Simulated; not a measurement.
**Ti3InC: a line through an energy map**

One line of a two-coordinate grid on Ti₃InC (Pm-3m, No. 221; 5 atoms in the cell): volume per atom is varied, at c/a of the conventional cell = 0.923.

Method: DFT PBE, scalar-relativistic, plane waves, PAW.

15 further runs of the same task are left out: 15 set aside as unsound or not needed.

## 1. The structure to begin with

The structure is cubic, space group Pm-3m (No. 221). Conventional cell: a = 4.246 Å, b = 4.246 Å, c = 4.246 Å, α = 90.00°, β = 90.00°, γ = 90.00°. Ti (site symmetry 4/mmm) is surrounded by 2 C at 2.12 Å. Around In (site symmetry m-3m) lie 12 Ti at 3.00 Å. C (site symmetry m-3m) is surrounded by 6 Ti at 2.12 Å.

Structure file:

```xyz
5
Lattice="4.2462 0.0000 0.0000 0.0000 4.2462 0.0000 0.0000 0.0000 4.2462" Properties=species:S:1:pos:R:3 pbc="T T T"
Ti    2.1231    2.1231    0.0000
Ti    2.1231    0.0000    2.1231
Ti    0.0000    2.1231    2.1231
In    0.0000    0.0000    0.0000
C     2.1231    2.1231    2.1231
```

It goes back to an entry of the Materials Project, which need not be the stable form.

It is the result of an earlier relaxation at this level (volume 15.31 Å³/atom; gap on the mesh: none (metal)).

## 2. Plan of the line

The energy is mapped over volume and the cell's shape.

The axes are (1) volume per atom: 7 values from 14.087 to 16.537 Å³; (2) c/a of the conventional cell: 7 values from 0.923 to 1.083.

Nothing else is relaxed (symmetry fixes all fractional coordinates). Energies count from the relaxed crystal. Points are written as (first, second).

## 3. The run at (14.087 Å³, 0.923)

input.yaml reads:

```yaml
crystal:
  lattice:
    - [4.2415924691, 0.0, 0.0]
    - [0.0, 4.2415924691, 0.0]
    - [0.0, 0.0, 3.914989849]
  atoms:
    - { symbol: Ti, position: [0.5, 0.5, 0.0] }
    - { symbol: Ti, position: [0.5, 0.0, 0.5] }
    - { symbol: Ti, position: [0.0, 0.5, 0.5] }
    - { symbol: In, position: [0.0, 0.0, 0.0] }
    - { symbol: C, position: [0.5, 0.5, 0.5] }
basis:
  ecutwfc: 520.0
kpoints:
  mp_grid: { grid: [10, 10, 10] }
hamiltonian:
  xc: pbe
scf:
  occupations: { method: gaussian, width: 0.15 }
output:
  forces: true
  stress: true
  eigenvalues: true
```

Command:

```bash
$ dft run input.yaml --threads 2 --pin off --max-ram 4096MiB --backend cpu --events-out ev --progress --plain --runs-dir out
```

What it wrote, cut to the lines that bear on the results:

```text
Warning: RAYON_NUM_THREADS=2 ignored (pool sized by the plan → 2); use --threads N
[...]
Pseudopotentials: kind: paw
Pseudopotential: Ti, paw, valence charge 12, recommended cutoff 420 eV (normal), Ti.paw
Pseudopotential: In, paw, valence charge 13, recommended cutoff 420 eV (normal), In.paw
Pseudopotential: C, paw, valence charge 4, recommended cutoff 420 eV (normal), C.paw
Functional definition: PBE
[...]
Crystal: 5 atoms, lattice volume = 70.435 Å³
Basis set: ecut = 520 eV, 1879 PW (Γ), exchange–correlation on 64×64×60 points (8 copies of the dense FFT grid, shifted against one another)
Bands: 32, of which v1, the nominal top of the filled ones, is band 27 counted from 1 (26 counted from 0)
Symmetry: 16 space group operations
Space group: P4/mmm (ITA 123), of the structure as read, at distance tolerance 4.1e-5 Å
k-points: 126 of 1000
[...]
SCF iter   1: F=—  HF=-13350.092626 eV  |F-HF|=—  |Δ(HF+E_count)|=         —  Δρ=7.66e-3  dr2=5.91e-2  ethr=1.77e-3  ⟨swp⟩=4.9  Hψ=15920  notcnv=0
[...]
SCF iter   7: F=-13350.079762 eV  HF=-13350.079762 eV  |F-HF|=4.67e-9  |Δ(HF+E_count)|=   2.76e-8  Δρ=3.70e-6  dr2=9.79e-9  ethr=1.89e-10  ⟨swp⟩=5.9  Hψ=14327  notcnv=0
[...]
SCF converged after 7 iterations
Free energy (F): -13350.079762 eV
[...]
E sigma→0 (E₀):  -13350.057178 eV
Entropy (-TS):   -0.045169 eV (-9.034 meV/atom)
Fermi energy:    15.162635 eV
[...]
--- Forces (eV/Å), atoms counted from 1 ---
  atom   1  Ti     0.00000000     0.00000000     0.00000000
  atom   2  Ti     0.00000000     0.00000000     0.00000000
  atom   3  Ti     0.00000000     0.00000000     0.00000000
  atom   4  In     0.00000000    -0.00000000     0.00000000
  atom   5  C     -0.00000000    -0.00000000     0.00000000
[...]
--- Stress (GPa, compression-positive) ---
        7.954512       0.000000       0.000000
        0.000000       7.954512       0.000000
        0.000000       0.000000      31.902448
  P = ⅓ Tr σ = 15.9372 GPa (159.372 kbar)
--- Band table (eV; the first three rows and the last of 126) ---
[...]
```

It took 10 s on 2 threads of Arm Neoverse V1, shared host; peak memory 0.57 GiB.

On the map this point reads 107 meV/atom.

## 4. Point (14.495 Å³, 0.923)

Edit input.yaml of step 3 so:

```diff
@@ -2,5 +2,5 @@
   lattice:
-    - [4.2415924691, 0.0, 0.0]
-    - [0.0, 4.2415924691, 0.0]
-    - [0.0, 0.0, 3.914989849]
+    - [4.2821529398, 0.0, 0.0]
+    - [0.0, 4.2821529398, 0.0]
+    - [0.0, 0.0, 3.9524271634]
   atoms:
```

Command:

```bash
$ dft run input.yaml --threads 2 --pin off --max-ram 4096MiB --backend cpu --events-out ev --progress --plain --runs-dir out
```

What it wrote, cut to the lines that bear on the results:

```text
[...]
SCF converged after 7 iterations
Free energy (F): -13350.246229 eV
[...]
E sigma→0 (E₀):  -13350.222873 eV
Entropy (-TS):   -0.046711 eV (-9.342 meV/atom)
Fermi energy:    14.677748 eV
[...]
--- Forces (eV/Å), atoms counted from 1 ---
  atom   1  Ti     0.00000000    -0.00000000    -0.00000000
  atom   2  Ti     0.00000000    -0.00000000    -0.00000000
  atom   3  Ti     0.00000000     0.00000000     0.00000000
  atom   4  In    -0.00000000     0.00000000     0.00000000
  atom   5  C     -0.00000000    -0.00000000    -0.00000000
[...]
--- Stress (GPa, compression-positive) ---
        3.040674      -0.000000      -0.000000
       -0.000000       3.040674       0.000000
       -0.000000       0.000000      24.936182
  P = ⅓ Tr σ = 10.3392 GPa (103.392 kbar)
--- Band table (eV; the first three rows and the last of 126) ---
[...]
```

It took 10 s on 2 threads of Arm Neoverse V1, shared host; peak memory 0.57 GiB.

That is 74 meV/atom from the zero.

## 5. The run at (15.312 Å³, 0.923)

Edit input.yaml of step 4 so:

```diff
@@ -2,5 +2,5 @@
   lattice:
-    - [4.2821529398, 0.0, 0.0]
-    - [0.0, 4.2821529398, 0.0]
-    - [0.0, 0.0, 3.9524271634]
+    - [4.3611160468, 0.0, 0.0]
+    - [0.0, 4.3611160468, 0.0]
+    - [0.0, 0.0, 4.0253101112]
   atoms:
```

Command:

```bash
$ dft run input.yaml --threads 2 --pin off --max-ram 4096MiB --backend cpu --events-out ev --progress --plain --runs-dir out
```

What it wrote, cut to the lines that bear on the results:

```text
[...]
SCF converged after 7 iterations
Free energy (F): -13350.387923 eV
[...]
E sigma→0 (E₀):  -13350.362958 eV
Entropy (-TS):   -0.049930 eV (-9.986 meV/atom)
Fermi energy:    13.777891 eV
[...]
--- Forces (eV/Å), atoms counted from 1 ---
  atom   1  Ti     0.00000000     0.00000000     0.00000000
  atom   2  Ti     0.00000000    -0.00000000     0.00000000
  atom   3  Ti     0.00000000    -0.00000000     0.00000000
  atom   4  In    -0.00000000    -0.00000000     0.00000000
  atom   5  C      0.00000000     0.00000000     0.00000000
[...]
--- Stress (GPa, compression-positive) ---
       -4.894530       0.000000       0.000000
        0.000000      -4.894530       0.000000
        0.000000       0.000000      13.376562
  P = ⅓ Tr σ = 1.1958 GPa (11.958 kbar)
--- Band table (eV; the first three rows and the last of 126) ---
[...]
```

It took 12 s on 2 threads of Arm Neoverse V1, shared host; peak memory 0.59 GiB.

Energy on the map's scale: 46 meV/atom.

## 6. Point (15.720 Å³, 0.923)

Edit input.yaml of step 5 so:

```diff
@@ -2,5 +2,5 @@
   lattice:
-    - [4.3611160468, 0.0, 0.0]
-    - [0.0, 4.3611160468, 0.0]
-    - [0.0, 0.0, 4.0253101112]
+    - [4.3995367354, 0.0, 0.0]
+    - [0.0, 4.3995367354, 0.0]
+    - [0.0, 0.0, 4.0607724068]
   atoms:
```

Command:

```bash
$ dft run input.yaml --threads 2 --pin off --max-ram 4096MiB --backend cpu --events-out ev --progress --plain --runs-dir out
```

What it wrote, cut to the lines that bear on the results:

```text
Warning: RAYON_NUM_THREADS=2 ignored (pool sized by the plan → 2); use --threads N
[...]
[... 5 set-up lines as earlier in the session ...]
[...]
Crystal: 5 atoms, lattice volume = 78.600 Å³
Basis set: ecut = 520 eV, 2107 PW (Γ), exchange–correlation on 72×72×64 points (8 copies of the dense FFT grid, shifted against one another)
Bands: 32, of which v1, the nominal top of the filled ones, is band 27 counted from 1 (26 counted from 0)
[... 1 set-up line as earlier in the session ...]
Space group: P4/mmm (ITA 123), of the structure as read, at distance tolerance 4.3e-5 Å
k-points: 126 of 1000
[...]
SCF iter   1: F=—  HF=-13350.387970 eV  |F-HF|=—  |Δ(HF+E_count)|=         —  Δρ=6.53e-3  dr2=4.04e-2  ethr=1.77e-3  ⟨swp⟩=4.6  Hψ=15896  notcnv=0
[...]
SCF iter   7: F=-13350.378961 eV  HF=-13350.378961 eV  |F-HF|=6.38e-9  |Δ(HF+E_count)|=   4.03e-8  Δρ=4.43e-6  dr2=1.76e-8  ethr=1.89e-10  ⟨swp⟩=6.4  Hψ=15309  notcnv=0
[...]
SCF converged after 7 iterations
Free energy (F): -13350.378961 eV
[...]
E sigma→0 (E₀):  -13350.353163 eV
Entropy (-TS):   -0.051596 eV (-10.319 meV/atom)
Fermi energy:    13.360126 eV
[...]
--- Forces (eV/Å), atoms counted from 1 ---
  atom   1  Ti     0.00000000     0.00000000     0.00000000
  atom   2  Ti     0.00000000     0.00000000     0.00000000
  atom   3  Ti     0.00000000     0.00000000     0.00000000
  atom   4  In     0.00000000     0.00000000     0.00000000
  atom   5  C      0.00000000     0.00000000     0.00000000
[...]
--- Stress (GPa, compression-positive) ---
       -8.077013       0.000000       0.000000
        0.000000      -8.077013       0.000000
        0.000000       0.000000       8.599382
  P = ⅓ Tr σ = -2.5182 GPa (-25.182 kbar)
--- Band table (eV; the first three rows and the last of 126) ---
[...]
```

It took 12 s on 2 threads of Arm Neoverse V1, shared host; peak memory 0.6 GiB.

That is 48 meV/atom from the zero.

## 7. Grid point (16.128 Å³, 0.923)

Edit input.yaml of step 6 so:

```diff
@@ -2,5 +2,5 @@
   lattice:
-    - [4.3995367354, 0.0, 0.0]
-    - [0.0, 4.3995367354, 0.0]
-    - [0.0, 0.0, 4.0607724068]
+    - [4.4372742618, 0.0, 0.0]
+    - [0.0, 4.4372742618, 0.0]
+    - [0.0, 0.0, 4.0956041437]
   atoms:
```

Command:

```bash
$ dft run input.yaml --threads 2 --pin off --max-ram 4096MiB --backend cpu --events-out ev --progress --plain --runs-dir out
```

What it wrote, cut to the lines that bear on the results:

```text
Warning: RAYON_NUM_THREADS=2 ignored (pool sized by the plan → 2); use --threads N
[...]
[... 5 set-up lines as earlier in the session ...]
[...]
Crystal: 5 atoms, lattice volume = 80.640 Å³
Basis set: ecut = 520 eV, 2163 PW (Γ), exchange–correlation on 72×72×64 points (8 copies of the dense FFT grid, shifted against one another)
Bands: 32, of which v1, the nominal top of the filled ones, is band 27 counted from 1 (26 counted from 0)
[... 2 set-up lines as earlier in the session ...]
k-points: 126 of 1000
[...]
SCF iter   1: F=—  HF=-13350.334588 eV  |F-HF|=—  |Δ(HF+E_count)|=         —  Δρ=6.69e-3  dr2=4.47e-2  ethr=1.77e-3  ⟨swp⟩=4.6  Hψ=15868  notcnv=0
[...]
SCF iter   7: F=-13350.325818 eV  HF=-13350.325818 eV  |F-HF|=9.09e-9  |Δ(HF+E_count)|=   4.87e-8  Δρ=5.03e-6  dr2=2.22e-8  ethr=1.89e-10  ⟨swp⟩=6.6  Hψ=15554  notcnv=0
[...]
SCF converged after 7 iterations
Free energy (F): -13350.325818 eV
[...]
E sigma→0 (E₀):  -13350.299170 eV
Entropy (-TS):   -0.053296 eV (-10.659 meV/atom)
Fermi energy:    12.961977 eV
[...]
--- Forces (eV/Å), atoms counted from 1 ---
  atom   1  Ti     0.00000000     0.00000000     0.00000000
  atom   2  Ti     0.00000000     0.00000000     0.00000000
  atom   3  Ti     0.00000000    -0.00000000     0.00000000
  atom   4  In    -0.00000000     0.00000000     0.00000000
  atom   5  C      0.00000000     0.00000000     0.00000000
[...]
--- Stress (GPa, compression-positive) ---
      -10.826085       0.000000       0.000000
        0.000000     -10.826085       0.000000
        0.000000       0.000000       4.385565
  P = ⅓ Tr σ = -5.7555 GPa (-57.555 kbar)
--- Band table (eV; the first three rows and the last of 126) ---
[...]
```

Run time: 12 s. Hardware: 2 threads of Arm Neoverse V1, shared host; peak memory 0.61 GiB.

That is 58 meV/atom from the zero.

## 8. Grid point (16.537 Å³, 0.923)

Edit input.yaml of step 7 so:

```diff
@@ -2,5 +2,5 @@
   lattice:
-    - [4.4372742618, 0.0, 0.0]
-    - [0.0, 4.4372742618, 0.0]
-    - [0.0, 0.0, 4.0956041437]
+    - [4.4744707826, 0.0, 0.0]
+    - [0.0, 4.4744707826, 0.0]
+    - [0.0, 0.0, 4.1299365323]
   atoms:
```

Command:

```bash
$ dft run input.yaml --threads 2 --pin off --max-ram 4096MiB --backend cpu --events-out ev --progress --plain --runs-dir out
```

What it wrote, cut to the lines that bear on the results:

```text
[...]
SCF converged after 7 iterations
Free energy (F): -13350.233886 eV
[...]
E sigma→0 (E₀):  -13350.206370 eV
Entropy (-TS):   -0.055034 eV (-11.007 meV/atom)
Fermi energy:    12.580966 eV
[...]
--- Forces (eV/Å), atoms counted from 1 ---
  atom   1  Ti     0.00000000     0.00000000     0.00000000
  atom   2  Ti    -0.00000000     0.00000000     0.00000000
  atom   3  Ti     0.00000000     0.00000000     0.00000000
  atom   4  In    -0.00000000    -0.00000000     0.00000000
  atom   5  C      0.00000000     0.00000000     0.00000000
[...]
--- Stress (GPa, compression-positive) ---
      -13.204989       0.000000       0.000000
        0.000000     -13.204989       0.000000
        0.000000       0.000000       0.656961
  P = ⅓ Tr σ = -8.5843 GPa (-85.843 kbar)
--- Band table (eV; the first three rows and the last of 126) ---
[...]
```

Wall time 12 s (2 threads of Arm Neoverse V1, shared host); peak memory 0.62 GiB.

Energy on the map's scale: 77 meV/atom.

## 9. The line in numbers

| volume per atom (Å³) | step | energy (meV/atom) | slope (meV/atom per Å³) | pressure (GPa) |
| --- | --- | --- | --- | --- |
| 14.087 | 3 | 107 | −99 | 15.9 |
| 14.495 | 4 | 74 | −65 | 10.3 |
| 14.903 | – | 54 | −34 | 5.5 |
| 15.312 | 5 | 46 | −7 | 1.2 |
| 15.720 | 6 | 48 | 16 | −2.5 |
| 16.128 | 7 | 58 | 36 | −5.8 |
| 16.537 | 8 | 77 | 54 | −8.6 |

Energies count from the relaxed crystal. Rows without a step come from runs not printed here or follow by symmetry. Slopes come from the forces (and the stress, where the cell changes), not from differences of energies.

**Reading.** The lowest point of the line is at 15.312 Å³, 46 meV/atom from the zero. Energies and slopes round the minimum, fitted together, put the minimum at 15.4381 Å³, with a curvature of about 58 meV/atom per (Å³)². V·d²E/dV² there is about 140 GPa, a bulk modulus under this line's constraint. The highest point computed, at 14.087 Å³, lies 62 meV/atom above the lowest. This is one cut through a surface in two coordinates; the map's lowest point lies off it.
